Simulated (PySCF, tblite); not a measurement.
# C₃H₁₁BN₂Si₂: geometry, infrared bands and NMR shifts

What infrared bands and NMR shifts should C₃H₁₁BN₂Si₂ (`C#C[C@@H]1[SiH2][SiH2]N1[BH2-][NH3+]`) show?

Computed with tblite 0.8.0 and PySCF 2.14.0, with density-fitted response routines of our own, on a single molecule in the gas phase. Atoms are numbered from 0 throughout.

**1. The starting structure**

19 atoms, charge 0, multiplicity 1; geometry from: force field or distance geometry start.

Bonds of the start (Å): C0–C1 1.21, C1–C2 1.46, C2–Si3 1.89, Si3–Si4 2.17, Si4–N5 1.79, N5–B6 1.56, B6–N7 1.54, N5–C2 1.47, C0–H8 1.06, C2–H9 1.12, Si3–H10 1.46, Si3–H11 1.48, Si4–H12 1.47, Si4–H13 1.46, B6–H14 1.19, B6–H15 1.18, N7–H16 1.04, N7–H17 1.04, N7–H18 1.05.

**2. Geometry optimisation with GFN2-xTB**

What the job is given:

```
{"job": {"kind": "relax", "xc": "GFN2-xTB", "basis": "xTB"}, "charge": 0, "multiplicity": 1}
C     -2.240700     0.135300     2.289600
C     -1.661100     0.073300     1.233400
C     -0.923600    -0.017000    -0.026400
Si    -1.522200    -1.501700    -1.028800
Si     0.583500    -1.885800    -0.649400
N      0.494500    -0.319400     0.220800
B      1.461000     0.707000    -0.442900
N      1.499800     2.005700     0.388500
H     -2.764800     0.195700     3.211000
H     -1.110100     0.916000    -0.612100
H     -1.821300    -1.182800    -2.423800
H     -2.414000    -2.404000    -0.258200
H      1.391400    -1.815500    -1.872900
H      0.823200    -3.005100     0.262900
H      2.562200     0.260000    -0.474000
H      1.118700     0.949900    -1.547400
H      2.233500     2.636500     0.005100
H      1.711800     1.774100     1.381700
H      0.568300     2.487100     0.335400
```

Command:

```bash
> OMP_NUM_THREADS=1 python probes_run.py task.json out
```

The driver reads the jobs from task.json and runs them one after another.

What it wrote:

```text
step      E/eV     max force
  0    -611.06320    2.423
  1    -611.36114    1.140
  2    -611.43792    2.066
  3    -611.47088    2.714
  4    -611.54889    0.548
  5    -611.62403    0.861
  6    -611.68876    1.274
  7    -611.74176    0.970
  8    -611.79926    0.579
  9    -611.84721    0.785
 10    -611.88682    0.849
 11    -611.91691    0.475
 12    -611.93789    0.292
 13    -611.94986    0.295
 14    -611.95870    0.316
 15    -611.96792    0.320
 16    -611.97831    0.221
 17    -611.98954    0.280
 18    -612.00094    0.267
 19    -612.01257    0.380
 20    -612.02608    0.400
 21    -612.04320    0.394
 22    -612.06092    0.410
 23    -612.07445    0.249
 24    -612.08519    0.251
 25    -612.09700    0.315
 26    -612.11113    0.328
 27    -612.12811    0.325
 28    -612.14636    0.298
 29    -612.16123    0.314
 30    -612.17325    0.337
 31    -612.18512    0.265
 32    -612.19492    0.221
 33    -612.20269    0.192
 34    -612.20917    0.192
 35    -612.21719    0.321
 36    -612.22604    0.329
 37    -612.23814    0.196
 38    -612.24214    0.205
 39    -612.24964    0.211
 40    -612.25603    0.281
 41    -612.26491    0.281
 42    -612.27254    0.267
 43    -612.27879    0.186
 44    -612.28367    0.193
 45    -612.28884    0.382
 46    -612.29485    0.243
 47    -612.30070    0.172
 48    -612.30439    0.135
 49    -612.30751    0.161
 50    -612.31054    0.146
 51    -612.31297    0.099
 52    -612.31503    0.105
 53    -612.31727    0.174
 54    -612.32012    0.203
 55    -612.32340    0.183
 56    -612.32685    0.143
 57    -612.33038    0.161
 58    -612.33396    0.213
 59    -612.33716    0.146
 60    -612.33967    0.176
 61    -612.34148    0.105
 62    -612.34328    0.102
 63    -612.34567    0.122
 64    -612.34887    0.123
 65    -612.35193    0.136
 66    -612.35475    0.100
 67    -612.35710    0.097
 68    -612.35945    0.109
 69    -612.36188    0.112
 70    -612.36433    0.115
 71    -612.36707    0.138
 72    -612.37036    0.147
 73    -612.37393    0.144
 74    -612.37715    0.393
 75    -612.38047    0.129
 76    -612.38345    0.103
 77    -612.38621    0.111
 78    -612.38808    0.116
 79    -612.39021    0.214
 80    -612.39246    0.178
 81    -612.39538    0.179
 82    -612.39846    0.153
 83    -612.40105    0.152
 84    -612.40266    0.109
 85    -612.40408    0.094
 86    -612.40542    0.093
 87    -612.40721    0.079
 88    -612.40857    0.087
 89    -612.41013    0.096
 90    -612.41137    0.084
 91    -612.41252    0.068
 92    -612.41357    0.085
 93    -612.41459    0.072
 94    -612.41532    0.057
 95    -612.41572    0.047
 96    -612.41603    0.044
 97    -612.41643    0.060
 98    -612.41695    0.058
 99    -612.41749    0.052
100    -612.41786    0.057
101    -612.41806    0.035
102    -612.41820    0.033
103    -612.41836    0.033
104    -612.41859    0.039
105    -612.41884    0.044
106    -612.41906    0.049
107    -612.41928    0.049
108    -612.41956    0.046
109    -612.41995    0.048
110    -612.42035    0.044
111    -612.42063    0.032
112    -612.42079    0.030
113    -612.42095    0.052
114    -612.42120    0.045
115    -612.42163    0.053
116    -612.42213    0.047
117    -612.42246    0.029
118    -612.42262    0.035
119    -612.42270    0.034
120    -612.42278    0.025
121    -612.42289    0.020
122    -612.42301    0.023
123    -612.42311    0.020
124    -612.42318    0.020
125    -612.42323    0.016
126    -612.42327    0.016
127    -612.42332    0.025
128    -612.42337    0.026
129    -612.42344    0.020
130    -612.42350    0.023
131    -612.42357    0.027
132    -612.42364    0.034
133    -612.42374    0.034
134    -612.42385    0.032
135    -612.42396    0.031
136    -612.42405    0.019
137    -612.42412    0.019
138    -612.42418    0.024
139    -612.42424    0.020
140    -612.42429    0.019
141    -612.42433    0.012
142    -612.42435    0.010
```

The steps of the relaxation: (not every step is listed)

```csv
step,energy from step 0 (eV),largest force (eV/Å)
0,0.0000,2.4231
1,-0.2979,1.1399
2,-0.3747,2.0662
3,-0.4077,2.7143
4,-0.4857,0.5481
5,-0.5608,0.8608
6,-0.6256,1.2744
7,-0.6786,0.9702
8,-0.7361,0.5793
20,-0.9629,0.4001
32,-1.1317,0.2209
44,-1.2205,0.1934
56,-1.2636,0.1433
68,-1.2962,0.1088
80,-1.3293,0.1781
92,-1.3504,0.0853
104,-1.3554,0.0385
116,-1.3589,0.0470
128,-1.3602,0.0259
137,-1.3609,0.0190
138,-1.3610,0.0236
139,-1.3610,0.0197
140,-1.3611,0.0193
141,-1.3611,0.0117
142,-1.3611,0.0099
```

Close pairs (by a distance rule), those that changed most:

```csv
bond,before (Å),after (Å),change (Å)
B6–N7,1.543,1.694,+0.152
Si3–Si4,2.174,2.314,+0.140
Si4–N5,1.794,1.716,-0.078
N5–B6,1.558,1.487,-0.072
C2–Si3,1.889,1.949,+0.061
N7–H17,1.042,1.013,-0.029
N7–H16,1.041,1.013,-0.028
N7–H18,1.050,1.022,-0.028
```

The end geometry stands in the next job.

**3. Vibrational analysis with GFN2-xTB**

What the job is given:

```
{"job": {"kind": "ir", "xc": "GFN2-xTB", "basis": "xTB"}, "charge": 0, "multiplicity": 1}
C     -1.820787     1.058629     1.664491
C     -1.505974     0.596016     0.599835
C     -1.038478     0.007538    -0.624466
Si    -1.586798    -1.847888    -0.863374
Si     0.725421    -1.884650    -0.778403
N      0.421652    -0.202090    -0.628780
B      1.345603     0.959375    -0.544259
N      1.389660     1.355937     1.102147
H     -2.164518     1.459252     2.572316
H     -1.330092     0.666956    -1.451988
H     -2.392402    -1.987682    -2.084922
H     -2.468844    -2.263943     0.237921
H      1.511814    -2.296922    -1.951289
H      1.397485    -2.476778     0.403348
H      2.465050     0.672006    -0.829708
H      0.925055     1.946646    -1.067809
H      1.885774     2.223900     1.263811
H      1.825216     0.592425     1.605928
H      0.405360     1.430522     1.367743
```

What it wrote:

```text
mode    cm-1     km/mol
  1      51.9      3.64
  2      72.2     14.33
  3     130.3      0.35
  4     149.2     13.53
  5     195.0      4.19
  6     207.5     10.48
  7     263.5      2.73
  8     293.3      5.76
  9     314.9     14.23
 10     360.1      0.15
 11     396.5      1.64
 12     399.5      4.70
 13     442.2      4.34
 14     479.7      5.75
 15     513.3     20.10
 16     520.3     36.89
 17     541.0    179.57
 18     571.1    306.81
 19     584.8     68.95
 20     620.5     63.39
 21     631.9     11.77
 22     677.6    277.03
 23     686.9     57.65
 24     708.4     54.20
 25     781.6     26.13
 26     809.5    274.61
 27     839.6    179.12
 28     890.4     22.99
 29     971.6     99.20
 30    1017.8     39.88
 31    1063.6     60.42
 32    1074.9    215.22
 33    1107.7     86.09
 34    1160.4     67.54
 35    1181.5    259.11
 36    1229.4    169.71
 37    1254.7     34.59
 38    1475.3     37.98
 39    1497.8     56.15
 40    2040.3    400.71
 41    2149.7    172.80
 42    2171.2    717.16
 43    2183.7    253.28
 44    2240.5     73.02
 45    2416.1    252.28
 46    2451.2    249.56
 47    2859.3     60.70
 48    3270.1    170.13
 49    3375.5      0.37
 50    3434.2      9.29
 51    3457.5      5.00
```

Which atoms move in the most intense modes:

```csv
cm⁻¹,km/mol,atoms
571,306.8,"H11 31 %, H10 19 %, H13 12 %"
678,277.0,"H13 27 %, H12 19 %, H11 15 %"
810,274.6,"H10 44 %, H11 43 %"
1182,259.1,"H18 37 %, H17 26 %, H16 22 %, N7 13 %"
2040,400.7,H13 92 %
2171,717.2,"H11 63 %, H10 24 %"
2184,253.3,"H10 72 %, H11 26 %"
2416,252.3,H15 92 %
```

**4. NMR shieldings: PBE0/pcSseg-1**

Same as in step 3 but for these lines:

```diff
@@ -1,2 +1,2 @@
-{"job": {"kind": "ir", "xc": "GFN2-xTB", "basis": "xTB"}, "charge": 0, "multiplicity": 1}
+{"job": {"kind": "nmr", "xc": "PBE0", "basis": "pcSseg-1"}, "charge": 0, "multiplicity": 1}
 C     -1.820787     1.058629     1.664491
```

Method: GIAO PBE0/pcSseg-1 NMR shielding, non-relativistic, gas phase.

What it wrote:

```text
coarse grid: 16536 points
cycle   1  E = -833.5037130360  dE =  9.244e-01  |g| = 5.516e-01  |ddm| = 4.085e+00
cycle   2  E = -833.4320414422  dE =  7.167e-02  |g| = 7.847e-01  |ddm| = 1.944e+00
cycle   3  E = -833.5803623309  dE = -1.483e-01  |g| = 1.681e-01  |ddm| = 1.393e+00
cycle   4  E = -833.5859199934  dE = -5.558e-03  |g| = 5.281e-02  |ddm| = 1.862e-01
cycle   5  E = -833.5863454845  dE = -4.255e-04  |g| = 3.464e-02  |ddm| = 7.668e-02
cycle   6  E = -833.5866428011  dE = -2.973e-04  |g| = 6.114e-03  |ddm| = 3.059e-02
cycle   7  E = -833.5866517330  dE = -8.932e-06  |g| = 1.268e-03  |ddm| = 1.007e-02
final grid: 149760 points
cycle   8  E = -833.6264526134  dE = -4.292e-05  |g| = 7.987e-03  |ddm| = 4.852e-02
cycle   9  E = -833.6264358473  dE =  1.677e-05  |g| = 1.168e-02  |ddm| = 2.441e-02
cycle  10  E = -833.6264668766  dE = -3.103e-05  |g| = 2.229e-03  |ddm| = 1.505e-02
cycle  11  E = -833.6264680149  dE = -1.138e-06  |g| = 5.568e-04  |ddm| = 2.054e-03
cycle  12  E = -833.6264680815  dE = -6.660e-08  |g| = 2.090e-04  |ddm| = 5.708e-04
cycle  13  E = -833.6264680907  dE = -9.271e-09  |g| = 5.420e-05  |ddm| = 2.097e-04
cycle  14  E = -833.6264680913  dE = -5.925e-10  |g| = 1.607e-05  |ddm| = 6.917e-05
converged SCF energy = -833.6264680913

GIAO shielding tensors (ppm)
atom      isotropic    diamagn.    paramagn.     s11        s22        s33       span
  0 C      108.075     259.712    -151.638     47.804     58.032    218.388    170.584
  1 C       82.450     264.737    -182.287    -32.093    -13.183    292.625    324.718
  2 C      142.059     245.411    -103.352    119.355    130.590    176.232     56.876
  3 Si     397.805     880.675    -482.869    346.973    378.256    468.187    121.215
  4 Si     383.260     880.989    -497.729    326.758    346.370    476.653    149.895
  5 N      207.429     328.355    -120.926    170.571    195.747    255.970     85.399
  6 B      108.521     190.244     -81.723     94.957    107.708    122.898     27.941
  7 N      218.011     318.913    -100.902    205.006    211.003    238.022     33.016
  8 H       29.568      34.630      -5.062     25.000     25.352     38.353     13.353
  9 H       27.574      28.745      -1.171     23.924     27.150     31.648      7.725
 10 H       26.882      29.233      -2.352     23.871     25.037     31.738      7.867
 11 H       27.172      29.416      -2.245     23.903     26.339     31.273      7.370
 12 H       26.155      29.159      -3.003     23.041     23.891     31.534      8.493
 13 H       25.770      29.884      -4.114     22.221     23.990     31.099      8.878
 14 H       28.918      31.140      -2.222     25.062     29.433     32.260      7.197
 15 H       28.662      30.886      -2.225     25.155     29.358     31.472      6.317
 16 H       29.885      29.157       0.728     23.991     25.172     40.493     16.502
 17 H       29.325      31.722      -2.396     24.295     26.621     37.060     12.765
 18 H       24.965      32.094      -7.129     13.749     22.016     39.131     25.383
```

Run time: 66 s. Hardware: 1 thread of Arm Neoverse N1, shared host; peak memory 0.91 GiB.

Shifts follow as δ = σ(reference) − σ, with reference shieldings (ppm) from runs at the same level and on the same kind of geometry: 1H TMS 31.72, 13C TMS 186.9, 29Si TMS 349.2, 15N NH3 267.7, 11B BF3·OEt2 100.1. The references are single molecules in the gas phase, so shifts against H2O, NH3, PH3, H3PO4 or CFCl3 are not on the usual liquid scales and can be off by tens of ppm. Atoms listed in one row are averaged.

```csv
atoms,environment,σ (ppm),δ (ppm),δ scaled to CDCl3
C1,alkyne carbon,82.4,104.5,100.1
C0,terminal alkyne carbon,108.1,78.9,75.0
C2,propargylic sp3 CH bonded to N and Si,142.1,44.9,41.9
H13,"hydrogen on a silicon bonded to N, Si, in a 4-membered ring",25.77,5.95,–
H12,"hydrogen on a silicon bonded to N, Si, in a 4-membered ring",26.16,5.56,–
H10,"hydrogen on a silicon bonded to C, Si, in a 4-membered ring",26.88,4.84,–
H11,"hydrogen on a silicon bonded to C, Si, in a 4-membered ring",27.17,4.55,–
H9,hydrogen on a propargylic sp3 CH bonded to N and Si,27.57,4.14,4.01
"H16, H17, H18",hydrogen on a donor nitrogen of a Lewis adduct,28.06,3.66,–
H15,hydrogen on a boron bonded to 2 N,28.66,3.06,–
H14,hydrogen on a boron bonded to 2 N,28.92,2.80,–
H8,hydrogen on a terminal alkyne carbon,29.57,2.15,2.13
Si4,"silicon bonded to N, Si, 2 H, in a 4-membered ring",383.3,-34.1,–
Si3,"silicon bonded to C, Si, 2 H, in a 4-membered ring",397.8,-48.6,–
N5,"nitrogen bonded to C, B, Si, in a 4-membered ring",207.4,60.3,–
N7,donor nitrogen of a Lewis adduct,218.0,49.7,–
B6,"boron bonded to 2 N, 2 H",108.5,-8.5,–
```

The scaled column applies a straight-line fit of computed shieldings to shifts measured in CDCl3 (root-mean-square error 0.16 ppm for H, 1.9 ppm for C).

Charges from the same density, by scheme (e):

```csv
atoms,Mulliken,IAO,Hirshfeld,ESP fit
C0,-0.41,-0.30,-0.13,-0.59
C1,0.28,-0.01,-0.02,0.19
C2,-0.22,-0.26,-0.06,-0.18
Si3,0.31,0.42,0.24,0.13
Si4,0.54,0.62,0.28,0.33
N5,-0.80,-0.57,-0.23,-0.28
B6,0.15,-0.13,0.00,0.17
N7,-0.36,-0.45,-0.11,-0.54
```

Mayer bond orders: C0–C1 2.48, C1–C2 0.97, C2–Si3 0.81, Si3–Si4 0.92, Si4–N5 1.03, N5–B6 0.86, B6–N7 0.57, N5–C2 0.99.

Ring of atoms C2, Si3, Si4, N5: NICS(0) -2.1, NICS(1) -1.0, NICS(1)zz 4.8 ppm (means of both faces).

**5. Summary of results**

| quantity | value |
| --- | --- |
| strongest single infrared mode (GFN2-xTB) | 2171 cm⁻¹, 717 km/mol |
| zero-point energy (GFN2-xTB) | 83.2 kcal/mol |
| 13C shifts against TMS (PBE0/pcSseg-1) | 104.5, 78.9, 44.9 ppm |
| 1H shifts against TMS (PBE0/pcSseg-1, means over atoms taken as alike) | 5.95, 5.56, 4.84, 4.55, 4.14, 3.66, 3.06, 2.80, 2.15 ppm |
| 29Si shifts against TMS (PBE0/pcSseg-1) | -34.1, -48.6 ppm |
| 15N shifts against NH3 (PBE0/pcSseg-1) | 60.3, 49.7 ppm |
| 11B shifts against BF3·OEt2 (PBE0/pcSseg-1) | -8.5 ppm |

**Reading.** The optimisation took 142 steps and gained 1.361 eV; among the close pairs (by a distance rule), B6–N7 changed most, from 1.543 to 1.694 Å. No mode is imaginary among the 51: a minimum at this level. The strongest single mode, at 2171 cm⁻¹, moves mainly H11. Unscaled tight-binding wavenumbers are off by several per cent, some by more. Its intensities can rank the bands wrongly. At PBE0/pcSseg-1: Shielding is most anisotropic at C1 (span 325 ppm, paramagnetic term -182 ppm).
